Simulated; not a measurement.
# BaMo: what a guessed cell relaxes into

Where does this trial cell of BaMo go when cell and atoms are let free?

Program: an electronic-structure code. Level of theory: DFT PBE, scalar-relativistic, plane waves, PAW. These are calculated values, not measurements.

## (1) Starting point

The structure is tetragonal, space group P4/mmm (No. 123). The conventional cell has a = 3.834 Å, b = 3.834 Å, c = 3.657 Å, α = 90.00°, β = 90.00°, γ = 90.00°. Ba (site symmetry 4/mmm) is surrounded by 4 Mo at 2.71 Å. Mo (site symmetry 4/mmm) is surrounded by 4 Ba at 2.71 Å.

Structure file:

```
CELL_PARAMETERS angstrom
3.83428 0.00000 0.00000
0.00000 3.83428 0.00000
0.00000 0.00000 3.65715
ATOMIC_POSITIONS crystal
Ba 0.00000 0.00000 0.00000
Mo 0.50000 0.50000 0.00000
```

The cell is invented: random cell by space group and Wyckoff sites (P4/mmm, No. 123). Its size is a rough estimate.

## (2) A first look at the guess

Input file input.yaml:

```yaml
crystal:
  lattice:
    - [3.83428444, 0.0, 0.0]
    - [0.0, 3.83428444, 0.0]
    - [0.0, 0.0, 3.6571486]
  atoms:
    - { symbol: Ba, position: [0.0, 0.0, 0.0] }
    - { symbol: Mo, position: [0.5, 0.5, 0.0] }
basis:
  ecutwfc: 420
kpoints:
  mp_grid: { grid: [4, 4, 6] }
hamiltonian:
  xc: pbe
scf:
  occupations: { method: gaussian, width: 0.1 }
  lower_state_search: "off"
output:
  forces: true
  stress: true
  eigenvalues: true
```

Started as:

```bash
dft run input.yaml --threads 1 --pin off --max-ram 2560MiB --backend cpu --events-out ev --progress --plain --runs-dir out
```

What it wrote, cut to the lines that bear on the results:

```text
[...]
SCF converged after 7 iterations
Free energy (F): -10900.469362 eV
[...]
E sigma→0 (E₀):  -10900.453997 eV
Entropy (-TS):   -0.030730 eV (-15.365 meV/atom)
Fermi energy:    12.620432 eV
[...]
--- Forces (eV/Å), atoms counted from 1 ---
  atom   1  Ba    -0.00000000     0.00000000     0.00000000
  atom   2  Mo     0.00000000    -0.00000000     0.00000000
[...]
--- Stress (GPa, compression-positive) ---
       13.448136       0.000000       0.000000
        0.000000      13.448136       0.000000
        0.000000       0.000000     -11.073852
  P = ⅓ Tr σ = 5.2741 GPa (52.741 kbar)
--- Band table (eV; the first three rows and the last of 24) ---
  k-point 0: bands = ["-47.6081", "-21.8915", "-21.8915", "-21.6638", "-14.8009", "0.2236", "0.2236", "0.7001", "8.8351", "9.7494", "10.4261", "11.1366", "12.8801", "12.8801", "15.5634", "19.5060"]
[...]
```

Run time: 0.78 s. Hardware: 1 thread of Intel Xeon 6975P-C (Granite Rapids), shared host; peak memory 0.37 GiB.

From the probe: pressure 5.3 GPa, largest force 0.00 eV/Å, gap on this mesh none (metal). A guess like this is first relaxed loosely on the coarse mesh.

(Continued in part 2 of 3.)
